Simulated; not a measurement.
# BiSe3: structure types compared

Aim: relax 2 candidate structures of BiSe3 by the same steps and rank them by energy.

Method: DFT PBE, scalar-relativistic, plane waves, PAW.

2 further runs of the same task are left out: 2 that didn't finish.

## Step 1: The structure to begin with

It takes space group Pm-3m (No. 221, cubic). The conventional cell has a = 5.166 Å, b = 5.166 Å, c = 5.166 Å, α = 90.00°, β = 90.00°, γ = 90.00°. Bi (site symmetry m-3m) is surrounded by 6 Se at 2.58 Å. Se (site symmetry 4/mmm) is surrounded by 2 Bi at 2.58 Å.

As a file:

```cif
data_structure
_symmetry_space_group_name_H-M 'Pm-3m'
_symmetry_Int_Tables_number 221
_cell_length_a 5.1659
_cell_length_b 5.1659
_cell_length_c 5.1659
_cell_angle_alpha 90.000
_cell_angle_beta 90.000
_cell_angle_gamma 90.000
_cell_volume 137.86
loop_
_atom_site_label
_atom_site_type_symbol
_atom_site_symmetry_multiplicity
_atom_site_Wyckoff_symbol
_atom_site_fract_x
_atom_site_fract_y
_atom_site_fract_z
_atom_site_occupancy
Bi1 Bi 1 a 0.00000 0.00000 0.00000 1
Se1 Se 3 d 0.50000 0.00000 0.00000 1
```

This is candidate A: ReO3 type (Pm-3m, No. 221).

## Step 2: Probe: one point at the start (candidate A)

The input, input.yaml:

```yaml
crystal:
  lattice:
    - [5.1659436166, 0.0, 0.0]
    - [0.0, 5.1659436166, 0.0]
    - [0.0, 0.0, 5.1659436166]
  atoms:
    - { symbol: Bi, position: [0.0, 0.0, 0.0] }
    - { symbol: Se, position: [0.5, 0.0, 0.0] }
    - { symbol: Se, position: [0.0, 0.5, 0.0] }
    - { symbol: Se, position: [0.0, 0.0, 0.5] }
basis:
  ecutwfc: 420
kpoints:
  mp_grid: { grid: [4, 4, 4] }
hamiltonian:
  xc: pbe
scf:
  occupations: { method: gaussian, width: 0.1 }
  lower_state_search: "off"
output:
  forces: true
  stress: true
  eigenvalues: true
```

Run with:

```
> dft run input.yaml --threads 1 --pin off --max-ram 2560MiB --backend cpu --events-out ev --progress --plain --runs-dir out
```

Output, cut to the lines that bear on the results:

```text
[...]
SCF converged after 7 iterations
Free energy (F): -28800.332181 eV
[...]
E sigma→0 (E₀):  -28800.307271 eV
Entropy (-TS):   -0.049819 eV (-12.455 meV/atom)
Fermi energy:    4.825620 eV
[...]
--- Forces (eV/Å), atoms counted from 1 ---
  atom   1  Bi     0.00000000    -0.00000000    -0.00000000
  atom   2  Se    -0.00000000     0.00000000     0.00000000
  atom   3  Se     0.00000000     0.00000000     0.00000000
  atom   4  Se     0.00000000     0.00000000    -0.00000000
[...]
--- Stress (GPa, compression-positive) ---
        9.937317       0.000000       0.000000
       -0.000000       9.937317       0.000000
        0.000000       0.000000       9.937317
  P = ⅓ Tr σ = 9.9373 GPa (99.373 kbar)
--- Band table (eV; the first three rows and the last of 10) ---
[...]
```

Wall time 3.1 s (1 thread of Intel Xeon 6975P-C (Granite Rapids), shared host); peak memory 0.41 GiB.

Read-out: pressure 9.9 GPa, largest force 0.00 eV/Å, gap on this mesh none (metal). With stress or forces this large, a rough relaxation on a coarse mesh goes ahead of the careful one.

## Step 3: A loose first relaxation (candidate A)

input.yaml: that of step 2 with these lines changed.

```diff
@@ -23 +23,6 @@
   eigenvalues: true
+relax:
+  adjacent_minimum: "off"
+  f_tol: 0.04
+  max_steps: 70
+  cell: { stress_tol: 0.4 }
```

Run with:

```
> dft run input.yaml --threads 1 --pin off --max-ram 2560MiB --backend cpu --events-out ev --progress --plain --runs-dir out
```

Output:

```text
Warning: RAYON_NUM_THREADS=1 ignored (pool sized by the plan → 1); use --threads N
Engine: dft, x86_64-unknown-linux-gnu
Pseudopotentials: kind: paw
Pseudopotential: Bi, paw, valence charge 15, recommended cutoff 420 eV (normal), Bi.paw
Pseudopotential: Se, paw, valence charge 16, recommended cutoff 420 eV (normal), Se.paw
Functional definition: PBE
  parameter kappa = 0.804
  parameter beta = 0.06672455060314922
  exchange = pbe_x(kappa = kappa, mu = beta*pi^2/3)
  correlation = pbe_c(beta = beta)
Crystal: 4 atoms, lattice volume = 137.863 Å³
Basis set: ecut = 420 eV, 2721 PW (Γ), exchange–correlation on 72×72×72 points (8 copies of the dense FFT grid, shifted against one another)
Bands: 38, of which v1, the nominal top of the filled ones, is band 32 counted from 1 (31 counted from 0)
Symmetry: 48 space group operations
Space group: Pm-3m (ITA 221), of the structure as read, at distance tolerance 5.2e-5 Å
k-points: 10 of 64
Non-local potential: Bi, projectors of the file, l = 0: 2, l = 1: 2, l = 2: 2, l = 3: 2
Non-local potential: Se, projectors of the file, l = 0: 2, l = 1: 2, l = 2: 3, l = 3: 1
PAW form: soft (Blöchl's): semilocal exchange-correlation on the pseudo side does not see the compensation charge
PAW one-centre angular grid: Bi, 590 points (default); XC on 64 Gauss nodes
PAW one-centre angular grid: Se, 590 points (default); XC on 64 Gauss nodes
Initial density: superposition of atomic densities (neutral atoms: chi_scale 0, normalization atom), corrected by the library's trained network
Initial wavefunctions: pseudopotential atomic-orbital guess
Functional: x = pbe(κ = 0.804, μ = 0.2195149727645171), c = pbe(β = 0.06672455060314922)
SCF iter   1: F=—  HF=-28800.331477 eV  |F-HF|=—  |Δ(HF+E_count)|=         —  Δρ=1.52e-3  dr2=9.94e-3  ethr=1.77e-3  ⟨swp⟩=7.2  Hψ=1637  notcnv=0  defer=3
preconditioner: auto → LDOS  [metal: Δε(μ)=0.019 eV  Ē_g=10.120 eV  σ=0.100 eV  W_gap=0.11  n_scr=26 (ndim 8)  ℏωp=15.2 eV  f_vac=0.260  D(μ)=10.06/eV (n_scr^D=92)  β→1.0]
SCF iter   2: F=—  HF=-28800.332650 eV  |F-HF|=—  |Δ(HF+E_count)|=   1.17e-3  Δρ=8.53e-4  dr2=1.16e-3  ethr=1.58e-5  ⟨swp⟩=2.0  Hψ=654  notcnv=0  defer=12
SCF iter   3: F=—  HF=-28800.332409 eV  |F-HF|=—  |Δ(HF+E_count)|=   2.41e-4  Δρ=4.21e-4  dr2=3.08e-4  ethr=1.85e-6  ⟨swp⟩=2.0  Hψ=528  notcnv=0  defer=12
SCF iter   4: F=—  HF=-28800.332325 eV  |F-HF|=—  |Δ(HF+E_count)|=   8.40e-5  Δρ=1.15e-4  dr2=4.42e-5  ethr=4.89e-7  ⟨swp⟩=2.0  Hψ=474  notcnv=0  defer=12
SCF iter   5: F=—  HF=-28800.332181 eV  |F-HF|=—  |Δ(HF+E_count)|=   1.43e-4  Δρ=2.89e-5  dr2=1.81e-6  ethr=7.01e-8  ⟨swp⟩=2.1  Hψ=546  notcnv=0  defer=12
SCF iter   6: F=—  HF=-28800.332181 eV  |F-HF|=—  |Δ(HF+E_count)|=   6.38e-7  Δρ=8.79e-6  dr2=1.56e-7  ethr=2.88e-9  ⟨swp⟩=2.0  Hψ=681  notcnv=0  defer=12
SCF iter   7: F=-28800.332181 eV  HF=-28800.332181 eV  |F-HF|=5.18e-9  |Δ(HF+E_count)|=   3.19e-8  Δρ=2.27e-6  dr2=9.30e-9  ethr=1.59e-10  ⟨swp⟩=10.0  Hψ=1724  notcnv=0
SCF 1 converged in 7 iterations: F = -28800.332181 eV  dr2 = 9.30e-9
relax step   1: F+E_penalty+E_count = -28800.33218060 eV  Δ(F+E_penalty+E_count) = +0.000e0 eV  max|allowed force component| = 1.433e-29 eV/Å  Δτ_max = 0.0000 Å  P = +9.937 GPa  Ω = 137.863 Å³  (7 SCF iters, dr2 threshold 1.00e-7 eV, accepted)
Crystal: 4 atoms, lattice volume = 159.025 Å³
Basis set: ecut = 420 eV, 3071 PW (Γ), exchange–correlation on 72×72×72 points (8 copies of the dense FFT grid, shifted against one another)
Initial density: handed on by an earlier stage of this run
Initial wavefunctions: those handed on with the density
iter 1 solved again at ethr=3.35e-5 eV; its pass at ethr=3.10e-3 eV (dr2=2.11e-2 eV) is discarded
SCF iter   1: F=—  HF=-28801.071370 eV  |F-HF|=—  |Δ(HF+E_count)|=         —  Δρ=3.01e-3  dr2=2.08e-2  ethr=3.35e-5  ⟨swp⟩=1.7  Hψ=2591  notcnv=0
preconditioner: auto → LDOS  [metal: Δε(μ)=0.012 eV  Ē_g=9.411 eV  σ=0.100 eV  W_gap=0.07  n_scr=32 (ndim 8)  ℏωp=14.1 eV  f_vac=0.290  D(μ)=10.39/eV (n_scr^D=92)  β→1.0]
SCF iter   2: F=—  HF=-28801.066773 eV  |F-HF|=—  |Δ(HF+E_count)|=   4.60e-3  Δρ=1.46e-3  dr2=3.65e-3  ethr=3.30e-5  ⟨swp⟩=2.0  Hψ=601  notcnv=0
SCF iter   3: F=—  HF=-28801.066395 eV  |F-HF|=—  |Δ(HF+E_count)|=   3.78e-4  Δρ=4.75e-4  dr2=7.00e-4  ethr=5.80e-6  ⟨swp⟩=2.0  Hψ=687  notcnv=0
SCF iter   4: F=—  HF=-28801.066131 eV  |F-HF|=—  |Δ(HF+E_count)|=   2.64e-4  Δρ=2.09e-4  dr2=8.93e-5  ethr=1.11e-6  ⟨swp⟩=2.0  Hψ=699  notcnv=0
SCF iter   5: F=—  HF=-28801.066086 eV  |F-HF|=—  |Δ(HF+E_count)|=   4.56e-5  Δρ=5.63e-5  dr2=6.97e-6  ethr=1.42e-7  ⟨swp⟩=2.0  Hψ=696  notcnv=0
SCF iter   6: F=-28801.066087 eV  HF=-28801.066087 eV  |F-HF|=1.54e-9  |Δ(HF+E_count)|=   1.40e-6  Δρ=1.21e-5  dr2=1.83e-7  ethr=6.35e-10  ⟨swp⟩=6.1  Hψ=1997  notcnv=0
SCF 2 converged in 6 iterations: F = -28801.066087 eV  dr2 = 1.83e-7
relax step   2: F+E_penalty+E_count = -28801.06608705 eV  Δ(F+E_penalty+E_count) = -7.339e-1 eV  max|allowed force component| = 5.507e-31 eV/Å  Δτ_max = 0.0000 Å  P = +2.270 GPa  Ω = 159.025 Å³  energy of the carried Pulay correction = -2.424e-3 eV  (6 SCF iters, dr2 threshold 4.00e-7 eV, accepted)
Crystal: 4 atoms, lattice volume = 166.582 Å³
Basis set: ecut = 420 eV, 3239 PW (Γ), exchange–correlation on 72×72×72 points (8 copies of the dense FFT grid, shifted against one another)
iter 1 solved again at ethr=8.91e-6 eV; its pass at ethr=3.10e-3 eV (dr2=5.61e-3 eV) is discarded
SCF iter   1: F=—  HF=-28801.139121 eV  |F-HF|=—  |Δ(HF+E_count)|=         —  Δρ=1.69e-3  dr2=5.87e-3  ethr=8.91e-6  ⟨swp⟩=2.1  Hψ=2181  notcnv=0
preconditioner: auto → LDOS  [metal: Δε(μ)=0.071 eV  Ē_g=9.191 eV  σ=0.100 eV  W_gap=0.36  n_scr=32 (ndim 8)  ℏωp=13.8 eV  f_vac=0.296  D(μ)=12.38/eV (n_scr^D=146)  β→1.0]
SCF iter   2: F=—  HF=-28801.138405 eV  |F-HF|=—  |Δ(HF+E_count)|=   7.16e-4  Δρ=1.04e-3  dr2=1.49e-3  ethr=8.91e-6  ⟨swp⟩=2.0  Hψ=496  notcnv=0
SCF iter   3: F=—  HF=-28801.138035 eV  |F-HF|=—  |Δ(HF+E_count)|=   3.70e-4  Δρ=2.11e-4  dr2=1.66e-4  ethr=2.36e-6  ⟨swp⟩=2.0  Hψ=479  notcnv=0
SCF iter   4: F=—  HF=-28801.138086 eV  |F-HF|=—  |Δ(HF+E_count)|=   5.08e-5  Δρ=7.00e-5  dr2=7.97e-6  ethr=2.63e-7  ⟨swp⟩=2.0  Hψ=581  notcnv=0
SCF iter   5: F=—  HF=-28801.138084 eV  |F-HF|=—  |Δ(HF+E_count)|=   1.56e-6  Δρ=2.18e-5  dr2=1.55e-6  ethr=1.27e-8  ⟨swp⟩=2.0  Hψ=660  notcnv=0
SCF iter   6: F=-28801.138083 eV  HF=-28801.138084 eV  |F-HF|=1.16e-7  |Δ(HF+E_count)|=   9.08e-7  Δρ=8.61e-6  dr2=1.23e-7  ethr=6.35e-10  ⟨swp⟩=7.7  Hψ=1985  notcnv=0
SCF 3 converged in 6 iterations: F = -28801.138083 eV  dr2 = 1.23e-7
relax step   3: F+E_penalty+E_count = -28801.13808343 eV  Δ(F+E_penalty+E_count) = -7.200e-2 eV  max|allowed force component| = 1.196e-30 eV/Å  Δτ_max = 0.0000 Å  P = +0.902 GPa  Ω = 166.582 Å³  energy of the carried Pulay correction = -3.208e-3 eV  (6 SCF iters, dr2 threshold 4.00e-7 eV, accepted)
Crystal: 4 atoms, lattice volume = 171.974 Å³
Basis set: ecut = 420 eV, 3407 PW (Γ), exchange–correlation on 72×72×72 points (8 copies of the dense FFT grid, shifted against one another)
iter 1 solved again at ethr=9.84e-6 eV; its pass at ethr=3.10e-3 eV (dr2=6.20e-3 eV) is discarded
SCF iter   1: F=—  HF=-28801.156196 eV  |F-HF|=—  |Δ(HF+E_count)|=         —  Δρ=1.69e-3  dr2=6.30e-3  ethr=9.84e-6  ⟨swp⟩=1.6  Hψ=2162  notcnv=0
preconditioner: auto → LDOS  [insulator: Δε(μ)=0.114 eV  Ē_g=9.059 eV  σ=0.100 eV  W_gap=0.53  n_scr=32 (ndim 8)  ℏωp=13.6 eV  f_vac=0.303  D(μ)=12.78/eV (n_scr^D=146)  ε∞_Penn≈3.2  β→1.0]
SCF iter   2: F=—  HF=-28801.155457 eV  |F-HF|=—  |Δ(HF+E_count)|=   7.39e-4  Δρ=1.26e-3  dr2=2.15e-3  ethr=9.84e-6  ⟨swp⟩=2.0  Hψ=496  notcnv=0
SCF iter   3: F=—  HF=-28801.154973 eV  |F-HF|=—  |Δ(HF+E_count)|=   4.83e-4  Δρ=1.83e-4  dr2=1.47e-4  ethr=3.41e-6  ⟨swp⟩=2.5  Hψ=608  notcnv=0
SCF iter   4: F=—  HF=-28801.155097 eV  |F-HF|=—  |Δ(HF+E_count)|=   1.24e-4  Δρ=5.79e-5  dr2=9.58e-6  ethr=2.34e-7  ⟨swp⟩=2.8  Hψ=721  notcnv=0
SCF iter   5: F=—  HF=-28801.155094 eV  |F-HF|=—  |Δ(HF+E_count)|=   3.28e-6  Δρ=2.33e-5  dr2=1.81e-6  ethr=1.52e-8  ⟨swp⟩=2.0  Hψ=674  notcnv=0
SCF iter   6: F=-28801.155094 eV  HF=-28801.155094 eV  |F-HF|=5.65e-8  |Δ(HF+E_count)|=   2.13e-7  Δρ=8.49e-6  dr2=1.41e-7  ethr=6.35e-10  ⟨swp⟩=7.6  Hψ=1907  notcnv=0
SCF 4 converged in 6 iterations: F = -28801.155094 eV  dr2 = 1.41e-7
relax step   4: F+E_penalty+E_count = -28801.15509357 eV  Δ(F+E_penalty+E_count) = -1.701e-2 eV  max|allowed force component| = 1.670e-29 eV/Å  Δτ_max = 0.0000 Å  P = +0.162 GPa  Ω = 171.974 Å³  energy of the carried Pulay correction = -3.745e-3 eV  (6 SCF iters, dr2 threshold 4.00e-7 eV, accepted)
Basis set: ecut = 420 eV, 3407 PW (Γ), exchange–correlation on 80×80×80 points (8 copies of the dense FFT grid, shifted against one another)
Initial wavefunctions: pseudopotential atomic-orbital guess (no wavefunctions were taken with the density)
iter 1 solved again at ethr=2.50e-7 eV; its pass at ethr=3.10e-3 eV (dr2=1.57e-4 eV) is discarded
SCF iter   1: F=—  HF=-28801.109391 eV  |F-HF|=—  |Δ(HF+E_count)|=         —  Δρ=1.36e-3  dr2=1.53e-4  ethr=2.50e-7  ⟨swp⟩=3.0  Hψ=2467  notcnv=0
preconditioner: auto → LDOS  [metal: Δε(μ)=0.096 eV  Ē_g=9.026 eV  σ=0.100 eV  W_gap=0.46  n_scr=32 (ndim 8)  ℏωp=13.6 eV  f_vac=0.304  D(μ)=12.89/eV (n_scr^D=146)  β→1.0]
SCF iter   2: F=—  HF=-28801.158396 eV  |F-HF|=—  |Δ(HF+E_count)|=   4.90e-2  Δρ=1.33e-4  dr2=5.08e-5  ethr=2.43e-7  ⟨swp⟩=3.0  Hψ=629  notcnv=0
SCF iter   3: F=—  HF=-28801.158213 eV  |F-HF|=—  |Δ(HF+E_count)|=   1.83e-4  Δρ=6.62e-5  dr2=9.36e-6  ethr=8.06e-8  ⟨swp⟩=2.0  Hψ=417  notcnv=0
SCF iter   4: F=—  HF=-28801.158374 eV  |F-HF|=—  |Δ(HF+E_count)|=   1.62e-4  Δρ=2.86e-5  dr2=1.55e-6  ethr=1.49e-8  ⟨swp⟩=2.0  Hψ=482  notcnv=0
SCF iter   5: F=—  HF=-28801.158383 eV  |F-HF|=—  |Δ(HF+E_count)|=   9.04e-6  Δρ=6.48e-6  dr2=1.26e-7  ethr=2.46e-9  ⟨swp⟩=2.0  Hψ=686  notcnv=0
SCF iter   6: F=—  HF=-28801.158383 eV  |F-HF|=—  |Δ(HF+E_count)|=   9.29e-8  Δρ=3.36e-6  dr2=2.80e-8  ethr=2.00e-10  ⟨swp⟩=2.0  Hψ=698  notcnv=0
SCF iter   7: F=—  HF=-28801.158384 eV  |F-HF|=—  |Δ(HF+E_count)|=   9.97e-8  Δρ=1.02e-6  dr2=3.59e-9  ethr=4.44e-11  ⟨swp⟩=2.0  Hψ=491  notcnv=0
SCF iter   8: F=-28801.158384 eV  HF=-28801.158384 eV  |F-HF|=1.96e-10  |Δ(HF+E_count)|=  5.17e-10  Δρ=2.04e-7  dr2=2.41e-10  ethr=4.06e-12  ⟨swp⟩=5.6  Hψ=1319  notcnv=0
SCF 5 converged in 8 iterations: F = -28801.158384 eV  dr2 = 2.41e-10
relax step   5: F+E_penalty+E_count = -28801.15838359 eV  Δ(F+E_penalty+E_count) = -3.290e-3 eV  max|allowed force component| = 8.916e-31 eV/Å  Δτ_max = 0.0000 Å  P = +0.176 GPa  Ω = 171.974 Å³  stress off target by 1.76e-1 GPa  SCF on the basis re-selected at this cell (its energy is not comparable with the rows above)  (8 SCF iters)
basis re-selected at this cell: Δ(F+E_penalty+E_count) = -3.290e-3 eV, ΔP = +0.015 GPa vs the last step (what re-selecting the basis moved, of the pressure what is left beyond the Pulay correction that the steps carried, after the strain that the cell walked since its last selection, with what the two solves' SCF thresholds leave and, on support functions, any second-order correction that the steps lacked; it is no measure of the basis error at this ecutwfc). The dense FFT grid was sized anew with the basis: this SCF ran on 40×40×40 points, the steps before it on 36×36×36, so part of this shift can come from that change (see relax.cell in the input reference). This SCF's stress stands 1.76e-1 GPa from its target on what of the cell is left free (relax.cell.stress_tol is 4.00e-1 GPa) and its largest allowed force component is 8.92e-31 eV/Å (relax.f_tol is 4.00e-2 eV/Å): within both
SCF converged after 8 iterations
Free energy (F): -28801.158384 eV
Harris-Foulkes:  -28801.158384 eV  (|F-HF|=1.96e-10)
Internal energy: -28801.093946 eV  (E = F + TS)
E sigma→0 (E₀):  -28801.126165 eV
Entropy (-TS):   -0.064438 eV (-16.109 meV/atom)
Fermi energy:    2.558917 eV
--- Per-component energies (eV) ---
  E_band       = -1589.030358
  E_kinetic    = 651.573340
  E_local      = -11820.273264  (includes V_loc(G=0)·N_el)
  E_nonlocal   = -1223.248698
  E_hartree    = 5433.857886
  E_xc         = -458.715581
  E_vxc        = -431.630841  (∫ρ·V_xc dr)
  E_paw        = -16399.283853  (= ΣΔE_a)
  E_vpaw       = 366.834840  (= ΣTr[D̂ρ^β])
  E_aug_tail   = -0.002195  (compensation charges beyond the density's cutoff)
  E_ewald      = -4985.001581
  E_smearing   = -0.064438  (= −TS)
  E_closure    = -0.000000  (closes the sum)
  Σ components = -28801.158384   (vs F -28801.158384, Δ=0.00e0)
--- Forces (eV/Å), atoms counted from 1 ---
  atom   1  Bi     0.00000000     0.00000000    -0.00000000
  atom   2  Se    -0.00000000     0.00000000    -0.00000000
  atom   3  Se     0.00000000    -0.00000000    -0.00000000
  atom   4  Se    -0.00000000    -0.00000000     0.00000000
  max |Σ_I F_I| component: 1.13e-30 eV/Å
--- Stress (GPa, compression-positive) ---
        0.176403       0.000000      -0.000000
        0.000000       0.176403       0.000000
       -0.000000       0.000000       0.176403
  P = ⅓ Tr σ = 0.1764 GPa (1.764 kbar)
--- Band table (eV; the first three rows and the last of 10) ---
  k-point 0: bands = ["-44.3930", "-44.3928", "-44.3928", "-44.3501", "-44.3501", "-44.3501", "-44.3496", "-44.3496", "-44.3496", "-44.2397", "-44.2397", "-44.2397", "-44.2395", "-44.2395", "-44.2392", "-20.4409", "-20.4409", "-20.3652", "-20.3652", "-20.3652", "-11.0050", "-8.7143", "-8.7143", "-5.3683", "-1.9173", "-1.9173", "-1.9173", "2.2428", "2.2428", "2.2428", "2.2762", "2.2762", "2.2762", "7.4676", "8.9608", "8.9608", "8.9608", "9.7760"]
  k-point 1: bands = ["-44.3930", "-44.3927", "-44.3927", "-44.3501", "-44.3500", "-44.3500", "-44.3497", "-44.3497", "-44.3496", "-44.2397", "-44.2397", "-44.2397", "-44.2395", "-44.2394", "-44.2393", "-20.4409", "-20.4380", "-20.3655", "-20.3655", "-20.3652", "-10.8489", "-8.9532", "-8.7116", "-5.8833", "-1.8526", "-1.8526", "-0.5288", "2.0473", "2.0473", "2.1536", "2.1835", "2.2687", "2.2687", "7.4183", "8.0572", "9.0697", "9.0697", "9.0754"]
  k-point 2: bands = ["-44.3929", "-44.3927", "-44.3927", "-44.3501", "-44.3499", "-44.3499", "-44.3498", "-44.3498", "-44.3496", "-44.2397", "-44.2397", "-44.2397", "-44.2394", "-44.2394", "-44.2393", "-20.4409", "-20.4351", "-20.3658", "-20.3658", "-20.3652", "-10.6353", "-9.2661", "-8.7090", "-6.2035", "-1.7833", "-1.7833", "1.0068", "1.8441", "1.8441", "2.0690", "2.2757", "2.2757", "2.4809", "4.9027", "9.0172", "9.1611", "9.1611", "9.2113"]
  k-point 9: bands = ["-44.3927", "-44.3927", "-44.3927", "-44.3499", "-44.3499", "-44.3499", "-44.3498", "-44.3498", "-44.3498", "-44.2397", "-44.2396", "-44.2396", "-44.2394", "-44.2394", "-44.2394", "-20.4322", "-20.4322", "-20.3664", "-20.3664", "-20.3664", "-9.2466", "-9.2466", "-9.2466", "-8.8567", "0.8178", "0.8178", "0.8178", "1.7155", "1.7155", "3.0858", "3.0858", "3.0858", "3.6230", "3.6230", "3.6230", "4.0225", "8.2196", "11.1870"]
--- Relaxed structure (4 steps of the walk, 4 accepted, 1 SCFs on fresh bases) ---
  F+E_penalty+E_count = -28801.15838359 eV   max|allowed force component| = 8.916e-31 eV/Å   (the final SCF, on the basis selected at the relaxed cell)
  cell:  # Å, volume = 171.9745 Å³
    - [5.561022870881735, -2.5659420732793454e-34, -4.1086505480261036e-33]
    - [2.8248937036916428e-33, 5.561022870881735, -2.5679065925163143e-34]
    - [-4.1086505480261036e-33, -2.5679065925163143e-34, 5.561022870881735]
  atoms:
    - { symbol: Bi, position: [2.193382018934172e-33, -2.7960960581315546e-34, 5.592192116262706e-35] }
    - { symbol: Se, position: [0.5, 6.151411327889136e-34, -4.34948275709327e-35] }
    - { symbol: Se, position: [-8.636830046228033e-34, 0.5, 3.106773397923624e-35] }
    - { symbol: Se, position: [-1.0376623149065491e-33, -1.5533866989619564e-34, 0.5] }
```

It took 12 s on 1 thread of Intel Xeon 6975P-C (Granite Rapids), shared host; peak memory 0.45 GiB.

Step by step:

| step | energy from step 1 (eV/cell) | largest force component (eV/Å) | pressure (GPa) | volume (Å³) |
| --- | --- | --- | --- | --- |
| 1 | 0.0000 | 0.0000 | 9.94 | 137.86 |
| 2 | -0.7339 | 0.0000 | 2.27 | 159.02 |
| 3 | -0.8059 | 0.0000 | 0.90 | 166.58 |
| 4 | -0.8229 | 0.0000 | 0.16 | 171.97 |
| 5 | -0.8262 | 0.0000 | 0.18 | 171.97 |

Step 1 is the start. Step 5 repeats the geometry before it on a plane-wave basis chosen anew for that cell, so its energy need not be comparable with the rows above.

|  | before | after | change |
| --- | --- | --- | --- |
| a (Å) | 5.166 | 5.561 | +7.6 % |
| b (Å) | 5.166 | 5.561 | +7.6 % |
| c (Å) | 5.166 | 5.561 | +7.6 % |
| volume (Å³/atom) | 34.47 | 42.99 | +24.7 % |
| shortest distance (Å) | 2.583 | 2.781 | +7.6 % |
| space group (0.01 Å) | Pm-3m | Pm-3m | same |

Forces and stress were held to the start's 48 operations: a distortion of lower symmetry was not tested.

(Part 1 of 4 ends here.)
